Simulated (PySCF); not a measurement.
# C₇H₈ClF: runs on many settings

Aim: see how C₇H₈ClF (`C=C1/C(=C\CF)C[C@@H]1Cl`) answers to the choice of functional, basis, grid and SCF options.

Programs: PySCF 2.14.0, with density-fitted response routines of our own. Each step states its level of theory. These are calculated values for one molecule, in the gas phase or a continuum, unless marked as measured. Atoms count from 0, in the outputs and in this text.

### Step 1. Starting geometry

17 atoms, charge 0, multiplicity 1; geometry from: GFN2-xTB.

Bonds of the start (Å): C0–C1 1.32, C1–C2 1.46, C2–C3 1.33, C3–C4 1.49, C4–F5 1.37, C2–C6 1.51, C6–C7 1.54, C7–Cl8 1.78, C7–C1 1.51, C0–H9 1.08, C0–H10 1.08, C3–H11 1.08, C4–H12 1.10, C4–H13 1.10, C6–H14 1.09, C6–H15 1.09, C7–H16 1.09.

### Step 2. Indirect couplings: PBE0/3-21G

What the job is given:

```
{"job": {"kind": "j", "xc": "PBE0", "basis": "3-21G"}, "charge": 0, "multiplicity": 1}
C     -0.091179     1.448254    -1.413020
C     -0.597273     0.511746    -0.626088
C     -0.081261    -0.438522     0.359510
C      1.078682    -0.629246     0.974533
C      2.304002     0.195556     0.749537
F      3.213139    -0.012066     1.757171
C     -1.420615    -1.130601     0.460074
C     -1.991183    -0.050675    -0.479414
Cl    -2.719828    -0.654318    -1.987835
H     -0.718119     1.990162    -2.101012
H      0.956455     1.692115    -1.410880
H      1.188798    -1.426529     1.696190
H      2.809367    -0.080390    -0.185714
H      2.076474     1.267704     0.740556
H     -1.864733    -1.163485     1.453348
H     -1.431014    -2.130002     0.029230
H     -2.718712     0.622325    -0.026095
```

Method: PBE0/3-21G indirect spin-spin coupling, non-relativistic, gas phase.

Command:

```
> OMP_NUM_THREADS=1 python probes_run.py task.json out
```

This one command runs all jobs of the session in turn.

Standard output:

```text
coarse grid: 15272 points
cycle   1  E = -826.5813560257  dE =  9.463e-01  |g| = 5.113e-01  |ddm| = 4.375e+00
cycle   2  E = -826.5627024681  dE =  1.865e-02  |g| = 6.475e-01  |ddm| = 1.476e+00
cycle   3  E = -826.6358304750  dE = -7.313e-02  |g| = 5.933e-02  |ddm| = 8.140e-01
cycle   4  E = -826.6364630666  dE = -6.326e-04  |g| = 3.597e-02  |ddm| = 1.313e-01
cycle   5  E = -826.6367944463  dE = -3.314e-04  |g| = 1.127e-02  |ddm| = 5.392e-02
cycle   6  E = -826.6368263877  dE = -3.194e-05  |g| = 1.282e-03  |ddm| = 1.305e-02
cycle   7  E = -826.6368266597  dE = -2.720e-07  |g| = 7.539e-04  |ddm| = 2.314e-03
final grid: 144784 points
cycle   8  E = -826.7024538725  dE = -3.992e-05  |g| = 7.193e-03  |ddm| = 2.821e-02
cycle   9  E = -826.7024512969  dE =  2.576e-06  |g| = 8.327e-03  |ddm| = 2.026e-02
cycle  10  E = -826.7024663216  dE = -1.502e-05  |g| = 9.385e-04  |ddm| = 1.187e-02
cycle  11  E = -826.7024664851  dE = -1.635e-07  |g| = 1.960e-04  |ddm| = 1.145e-03
cycle  12  E = -826.7024664918  dE = -6.750e-09  |g| = 1.201e-04  |ddm| = 3.308e-04
cycle  13  E = -826.7024664957  dE = -3.864e-09  |g| = 1.639e-05  |ddm| = 1.569e-04
cycle  14  E = -826.7024664957  dE = -6.798e-11  |g| = 5.399e-06  |ddm| = 3.298e-05
converged SCF energy = -826.7024664957

Indirect spin-spin couplings (Hz)
  i      j    bonds     total        FC       PSO       DSO        SD
  0 C    5 F    5      0.372     0.154     0.395    -0.122    -0.055
  0 C    9 H    1    120.929   119.882     0.257     0.790         -
  0 C   10 H    1    119.511   118.411     0.290     0.809         -
  0 C   11 H    4     -3.822    -3.600     0.107    -0.329         -
  0 C   12 H    5      4.523     4.515    -0.123     0.131         -
  0 C   13 H    5      3.429     3.334    -0.198     0.293         -
  0 C   14 H    4     -1.517    -1.287     0.151    -0.381         -
  0 C   15 H    4     -2.569    -2.369     0.126    -0.327         -
  0 C   16 H    3      4.900     5.058    -0.010    -0.148         -
  1 C    5 F    4     -0.399    -0.439     0.121    -0.129     0.048
  1 C    9 H    2     -9.361    -7.751    -1.353    -0.257         -
  1 C   10 H    2     -7.632    -6.013    -1.351    -0.268         -
  1 C   11 H    3     11.033    11.293     0.091    -0.351         -
  1 C   12 H    4     -4.511    -4.504    -0.107     0.100         -
  1 C   13 H    4     -2.936    -3.027    -0.193     0.283         -
  1 C   14 H    3      5.515     5.799     0.006    -0.289         -
  1 C   15 H    3      4.219     4.427    -0.028    -0.180         -
  1 C   16 H    2     -6.726    -6.870     0.093     0.051         -
  2 C    5 F    3      3.517     4.479    -0.589    -0.214    -0.160
  2 C    9 H    3     10.994    11.303     0.060    -0.369         -
  2 C   10 H    3      7.869     7.960    -0.129     0.038         -
  2 C   11 H    2     -8.470    -7.039    -1.228    -0.203         -
  2 C   12 H    3      8.726     8.870    -0.134    -0.010         -
  2 C   13 H    3      6.383     6.497    -0.255     0.140         -
  2 C   14 H    2     -7.945    -8.033     0.114    -0.026         -
  2 C   15 H    2     -9.800    -9.983     0.149     0.033         -
  2 C   16 H    3      4.339     4.512     0.009    -0.181         -
  3 C    5 F    2     27.707    27.432    -0.719     0.051     0.943
  3 C    9 H    4     -4.089    -3.868     0.082    -0.302         -
  3 C   10 H    4     -3.513    -3.490    -0.098     0.076         -
  3 C   11 H    1    122.008   120.664     0.247     1.097         -
  3 C   12 H    2     -8.450    -8.413    -0.011    -0.026         -
  3 C   13 H    2     -5.947    -5.801    -0.120    -0.025         -
  3 C   14 H    3      6.208     6.387    -0.114    -0.066         -
  3 C   15 H    3      7.277     7.443    -0.076    -0.090         -
  3 C   16 H    4     -1.410    -1.266     0.124    -0.268         -
  4 C    5 F    1   -223.591  -262.800    23.510     0.959    14.740
  4 C    9 H    5      0.783     0.851     0.076    -0.143         -
  4 C   10 H    5      1.404     1.071    -0.082     0.415         -
  4 C   11 H    2     -3.516    -3.418     0.014    -0.112         -
  4 C   12 H    1    113.000   111.708     0.144     1.147         -
  4 C   13 H    1    111.934   110.638     0.123     1.173         -
  4 C   14 H    4     -1.878    -1.783     0.075    -0.169         -
  4 C   15 H    4     -2.186    -2.107     0.080    -0.159         -
  4 C   16 H    5      0.467     0.533     0.081    -0.146         -
  5 F    7 C    5      0.381     0.368     0.176    -0.156    -0.006
  5 F    9 H    6      0.231     0.225     0.670    -0.784     0.120
  5 F   10 H    6      0.870     0.370     0.523    -0.190     0.167
  5 F   11 H    3      9.014     8.556     0.534     0.424    -0.501
  5 F   12 H    2     45.854    40.247     9.740    -0.766    -3.367
  5 F   13 H    2     44.008    37.764    10.243    -0.743    -3.257
  6 C    9 H    4     -0.995    -0.825     0.149    -0.319         -
  6 C   10 H    4     -1.170    -0.994     0.139    -0.315         -
  6 C   11 H    3      5.910     5.890    -0.055     0.075         -
  6 C   12 H    4     -2.258    -2.155     0.077    -0.180         -
  6 C   13 H    4     -1.647    -1.548     0.074    -0.174         -
  6 C   14 H    1    108.519   106.692     0.798     1.028         -
  6 C   15 H    1    113.301   111.497     0.726     1.078         -
  6 C   16 H    2     -3.131    -3.243     0.166    -0.054         -
  7 C    9 H    3      7.170     7.120    -0.044     0.093         -
  7 C   10 H    3      9.835    10.095     0.098    -0.358         -
  7 C   11 H    4     -0.954    -0.857     0.139    -0.236         -
  7 C   12 H    5      0.748     0.809     0.078    -0.140         -
  7 C   13 H    5      0.515     0.525     0.064    -0.074         -
  7 C   14 H    2     -3.110    -3.257     0.158    -0.012         -
  7 C   15 H    2     -6.183    -6.428     0.210     0.035         -
  7 C   16 H    1    123.245   121.751     0.196     1.299         -
  9 H   10 H    2     -7.774    -6.203     1.468    -3.040         -
  9 H   11 H    5      1.112     1.984     0.503    -1.375         -
  9 H   12 H    6     -2.486    -2.136     0.229    -0.579         -
  9 H   13 H    6     -1.523    -1.282     0.164    -0.406         -
  9 H   14 H    5      0.200     0.979     0.525    -1.305         -
  9 H   15 H    5      0.560     1.327     0.458    -1.225         -
  9 H   16 H    4     -2.462    -2.507    -0.062     0.108         -
 10 H   11 H    5      1.056     1.726     0.397    -1.067         -
 10 H   12 H    6     -1.002    -2.040    -0.632     1.671         -
 10 H   13 H    6      0.203    -1.365    -0.959     2.527         -
 10 H   14 H    5      0.193     0.983     0.514    -1.304         -
 10 H   15 H    5      0.595     1.298     0.427    -1.130         -
 10 H   16 H    4     -3.787    -2.868     0.494    -1.414         -
 11 H   12 H    3      2.664     3.566     0.651    -1.553         -
 11 H   13 H    3      4.400     5.796     0.875    -2.271         -
 11 H   14 H    4     -2.659    -2.869    -0.215     0.425         -
 11 H   15 H    4     -3.346    -3.455    -0.103     0.212         -
 11 H   16 H    5      0.374     0.916     0.462    -1.004         -
 12 H   13 H    2    -15.561   -14.739     0.884    -1.706         -
 12 H   14 H    5      3.446     4.042     0.431    -1.027         -
 12 H   15 H    5      4.462     4.708     0.165    -0.411         -
 12 H   16 H    6     -1.617    -1.145     0.397    -0.869         -
 13 H   14 H    5      2.136     2.497     0.241    -0.602         -
 13 H   15 H    5      2.666     3.223     0.438    -0.996         -
 13 H   16 H    6     -0.872    -0.753     0.144    -0.264         -
 14 H   15 H    2    -17.139   -16.406     1.134    -1.866         -
 14 H   16 H    3      6.901     6.585    -0.120     0.436         -
 15 H   16 H    3      2.936     4.051     0.912    -2.027         -
```

Wall time 13 s (1 thread of Arm Neoverse V2, shared host); peak memory 0.71 GiB.

This basis has no tight s functions, so the Fermi-contact terms are rough.

Beyond four bonds or across contacts, the largest of 1 Hz or more: C0–H12 4.5 Hz, H12–H15 4.5 Hz, H12–H14 3.4 Hz, C0–H13 3.4 Hz.

Couplings of 1 Hz or more over one to four bonds, nine at most for each number (isotopes 13C, 19F, 1H):

```tsv
pair	bonds	J (Hz)	Fermi contact (Hz)	dihedral (°)
C4–F5	1	-223.6	-262.8	–
C7–H16	1	123.2	121.8	–
C3–H11	1	122.0	120.7	–
C0–H9	1	120.9	119.9	–
C0–H10	1	119.5	118.4	–
C6–H15	1	113.3	111.5	–
C4–H12	1	113.0	111.7	–
C4–H13	1	111.9	110.6	–
C6–H14	1	108.5	106.7	–
F5–H12	2	45.9	40.2	–
F5–H13	2	44.0	37.8	–
C3–F5	2	27.7	27.4	–
H14–H15	2	-17.1	-16.4	–
H12–H13	2	-15.6	-14.7	–
C2–H15	2	-9.8	-10.0	–
C1–H9	2	-9.4	-7.8	–
C2–H11	2	-8.5	-7.0	–
C3–H12	2	-8.4	-8.4	–
C1–H11	3	11.0	11.3	179
C2–H9	3	11.0	11.3	177
C7–H10	3	9.8	10.1	-177
F5–H11	3	9.0	8.6	-16
C2–H12	3	8.7	8.9	-78
C2–H10	3	7.9	8.0	-2
C3–H15	3	7.3	7.4	-72
C7–H9	3	7.2	7.1	2
H14–H16	3	6.9	6.6	5
C1–H12	4	-4.5	-4.5	–
C3–H9	4	-4.1	-3.9	–
C0–H11	4	-3.8	-3.6	–
H10–H16	4	-3.8	-2.9	–
C3–H10	4	-3.5	-3.5	–
H11–H15	4	-3.3	-3.5	–
C1–H13	4	-2.9	-3.0	–
H11–H14	4	-2.7	-2.9	–
C0–H15	4	-2.6	-2.4	–
```

The spin-dipole term was solved for some atoms only; pairs without it lack that part.

The response was solved for the nuclei of F, H alone, so couplings that need other nuclei can be missing.

Quadrupole couplings from the field gradients of the same density:

```tsv
atom	isotope	eQq/h (MHz)	η
Cl8	35Cl	-67.0	0.04
```

### Step 3. Spin-spin couplings: PBE0/pcSseg-0 in acetone

The job, as its differences from that of step 2:

```diff
@@ -1,2 +1,2 @@
-{"job": {"kind": "j", "xc": "PBE0", "basis": "3-21G"}, "charge": 0, "multiplicity": 1}
+{"job": {"kind": "j", "xc": "PBE0", "basis": "pcSseg-0", "solvent": "acetone"}, "charge": 0, "multiplicity": 1}
 C     -0.091179     1.448254    -1.413020
```

Level: PBE0/pcSseg-0 indirect spin-spin coupling, non-relativistic, IEF-PCM acetone.

Standard output:

```text
coarse grid: 15272 points
cycle   1  E = -829.5557366659  dE =  1.244e+00  |g| = 4.808e-01  |ddm| = 4.613e+00
cycle   2  E = -829.5376025164  dE =  1.813e-02  |g| = 6.073e-01  |ddm| = 1.360e+00
cycle   3  E = -829.6034707353  dE = -6.587e-02  |g| = 4.696e-02  |ddm| = 6.595e-01
cycle   4  E = -829.6038278717  dE = -3.571e-04  |g| = 3.038e-02  |ddm| = 1.039e-01
cycle   5  E = -829.6040592074  dE = -2.313e-04  |g| = 7.919e-03  |ddm| = 4.271e-02
cycle   6  E = -829.6040741621  dE = -1.495e-05  |g| = 1.082e-03  |ddm| = 8.624e-03
cycle   7  E = -829.6040743558  dE = -1.938e-07  |g| = 6.385e-04  |ddm| = 1.876e-03
final grid: 144784 points
cycle   8  E = -829.5956020684  dE = -3.005e-05  |g| = 4.980e-03  |ddm| = 3.473e-02
cycle   9  E = -829.5956034840  dE = -1.416e-06  |g| = 4.454e-03  |ddm| = 1.221e-02
cycle  10  E = -829.5956085412  dE = -5.057e-06  |g| = 6.086e-04  |ddm| = 6.115e-03
cycle  11  E = -829.5956086119  dE = -7.073e-08  |g| = 1.110e-04  |ddm| = 7.494e-04
cycle  12  E = -829.5956086135  dE = -1.651e-09  |g| = 6.762e-05  |ddm| = 2.118e-04
cycle  13  E = -829.5956086147  dE = -1.145e-09  |g| = 1.346e-05  |ddm| = 9.293e-05
cycle  14  E = -829.5956086147  dE = -4.047e-11  |g| = 2.659e-06  |ddm| = 2.086e-05
converged SCF energy = -829.5956086147

Indirect spin-spin couplings (Hz)
  i      j    bonds     total        FC       PSO       DSO        SD
  0 C    5 F    5      1.607     1.185     0.517    -0.126     0.030
  0 C    9 H    1    176.581   175.444     0.346     0.791         -
  0 C   10 H    1    177.222   176.078     0.344     0.800         -
  0 C   11 H    4     -4.793    -4.581     0.118    -0.330         -
  0 C   12 H    5      5.904     5.912    -0.139     0.132         -
  0 C   13 H    5      4.568     4.495    -0.220     0.293         -
  0 C   14 H    4     -1.826    -1.593     0.146    -0.380         -
  0 C   15 H    4     -3.223    -3.019     0.122    -0.326         -
  0 C   16 H    3      6.555     6.727    -0.023    -0.149         -
  1 C    5 F    4     -1.661    -1.658     0.103    -0.133     0.027
  1 C    9 H    2    -13.187   -11.280    -1.650    -0.257         -
  1 C   10 H    2    -10.642    -8.738    -1.635    -0.270         -
  1 C   11 H    3     16.452    16.694     0.109    -0.351         -
  1 C   12 H    4     -6.581    -6.556    -0.125     0.100         -
  1 C   13 H    4     -4.459    -4.525    -0.217     0.283         -
  1 C   14 H    3      8.048     8.351    -0.016    -0.287         -
  1 C   15 H    3      5.700     5.924    -0.047    -0.177         -
  1 C   16 H    2    -10.917   -11.106     0.134     0.054         -
  2 C    5 F    3     19.442    21.024    -1.233    -0.220    -0.129
  2 C    9 H    3     16.492    16.788     0.074    -0.370         -
  2 C   10 H    3     11.983    12.100    -0.153     0.036         -
  2 C   11 H    2    -12.608   -10.917    -1.486    -0.204         -
  2 C   12 H    3     11.642    11.839    -0.186    -0.010         -
  2 C   13 H    3      8.903     9.087    -0.324     0.140         -
  2 C   14 H    2    -12.358   -12.493     0.156    -0.020         -
  2 C   15 H    2    -15.510   -15.753     0.204     0.039         -
  2 C   16 H    3      5.722     5.907    -0.007    -0.179         -
  3 C    5 F    2     66.580    66.750    -1.364     0.040     1.155
  3 C    9 H    4     -5.059    -4.846     0.088    -0.301         -
  3 C   10 H    4     -4.443    -4.399    -0.122     0.078         -
  3 C   11 H    1    179.355   177.817     0.453     1.085         -
  3 C   12 H    2    -14.135   -14.111    -0.004    -0.021         -
  3 C   13 H    2    -10.797   -10.625    -0.152    -0.020         -
  3 C   14 H    3      8.030     8.236    -0.140    -0.066         -
  3 C   15 H    3      9.377     9.566    -0.098    -0.090         -
  3 C   16 H    4     -1.709    -1.563     0.122    -0.268         -
  4 C    5 F    1   -265.763  -330.681    40.314     0.899    23.705
  4 C    9 H    5      1.229     1.282     0.088    -0.141         -
  4 C   10 H    5      1.838     1.497    -0.078     0.419         -
  4 C   11 H    2     -6.605    -6.491    -0.002    -0.113         -
  4 C   12 H    1    162.904   161.504     0.259     1.141         -
  4 C   13 H    1    161.056   159.657     0.232     1.167         -
  4 C   14 H    4     -2.704    -2.615     0.079    -0.168         -
  4 C   15 H    4     -3.187    -3.118     0.089    -0.157         -
  4 C   16 H    5      0.721     0.778     0.087    -0.144         -
  5 F    6 C    4      0.460     0.388    -0.011    -0.154     0.237
  5 F    7 C    5      1.136     1.138     0.166    -0.158    -0.010
  5 F   10 H    6      0.841     0.363     0.440    -0.207     0.244
  5 F   11 H    3     21.697    21.273     0.592     0.399    -0.568
  5 F   12 H    2     63.647    56.736    11.520    -0.841    -3.768
  5 F   13 H    2     62.094    54.614    11.961    -0.816    -3.665
  5 F   14 H    5      0.441     0.439     0.503    -0.464    -0.037
  5 F   15 H    5      0.354     0.312     0.592    -0.591     0.041
  6 C    9 H    4     -1.362    -1.205     0.160    -0.318         -
  6 C   10 H    4     -1.657    -1.499     0.156    -0.314         -
  6 C   11 H    3      8.956     8.937    -0.056     0.075         -
  6 C   12 H    4     -3.249    -3.155     0.086    -0.180         -
  6 C   13 H    4     -2.360    -2.268     0.081    -0.173         -
  6 C   14 H    1    149.243   147.137     1.081     1.024         -
  6 C   15 H    1    147.801   145.657     1.058     1.085         -
  6 C   16 H    2     -5.836    -5.992     0.205    -0.050         -
  7 C    9 H    3     10.824    10.778    -0.047     0.092         -
  7 C   10 H    3     14.935    15.177     0.116    -0.358         -
  7 C   11 H    4     -1.324    -1.229     0.139    -0.235         -
  7 C   12 H    5      1.099     1.159     0.079    -0.139         -
  7 C   13 H    5      0.739     0.747     0.066    -0.073         -
  7 C   14 H    2     -5.300    -5.465     0.169    -0.005         -
  7 C   15 H    2    -10.177   -10.472     0.254     0.040         -
  7 C   16 H    1    174.771   173.130     0.352     1.289         -
  9 H   10 H    2     -8.119    -6.635     1.551    -3.036         -
  9 H   11 H    5      0.917     1.723     0.565    -1.372         -
  9 H   12 H    6     -2.277    -1.962     0.259    -0.574         -
  9 H   13 H    6     -1.416    -1.208     0.193    -0.401         -
  9 H   15 H    5      0.465     1.198     0.487    -1.220         -
  9 H   16 H    4     -2.299    -2.336    -0.073     0.110         -
 10 H   11 H    5      0.908     1.532     0.441    -1.064         -
 10 H   12 H    6     -0.917    -1.906    -0.686     1.675         -
 10 H   13 H    6      0.160    -1.331    -1.040     2.530         -
 10 H   14 H    5      0.151     0.894     0.557    -1.300         -
 10 H   15 H    5      0.526     1.181     0.471    -1.126         -
 10 H   16 H    4     -3.502    -2.650     0.558    -1.410         -
 11 H   12 H    3      2.356     3.206     0.699    -1.549         -
 11 H   13 H    3      3.737     5.057     0.946    -2.266         -
 11 H   14 H    4     -2.407    -2.604    -0.231     0.428         -
 11 H   15 H    4     -3.032    -3.132    -0.116     0.216         -
 11 H   16 H    5      0.316     0.824     0.491    -0.999         -
 12 H   13 H    2    -16.300   -15.492     0.897    -1.705         -
 12 H   14 H    5      3.276     3.831     0.468    -1.023         -
 12 H   15 H    5      4.242     4.451     0.198    -0.407         -
 12 H   16 H    6     -1.535    -1.095     0.425    -0.866         -
 13 H   14 H    5      2.060     2.381     0.277    -0.598         -
 13 H   15 H    5      2.538     3.055     0.474    -0.991         -
 13 H   16 H    6     -0.816    -0.724     0.168    -0.260         -
 14 H   15 H    2    -16.750   -15.995     1.095    -1.851         -
 14 H   16 H    3      6.471     6.148    -0.129     0.452         -
 15 H   16 H    3      2.468     3.576     0.908    -2.015         -
```

It took 15 s on 1 thread of Arm Neoverse V2, shared host; peak memory 0.82 GiB.

The basis is not made for couplings: without tight functions at the nuclei these values are rough.

This run: J(C4,F5) -265.8 Hz, J(C3,H11) 179.4 Hz, J(C0,H10) 177.2 Hz.

(Part 1 of 2 ends here.)
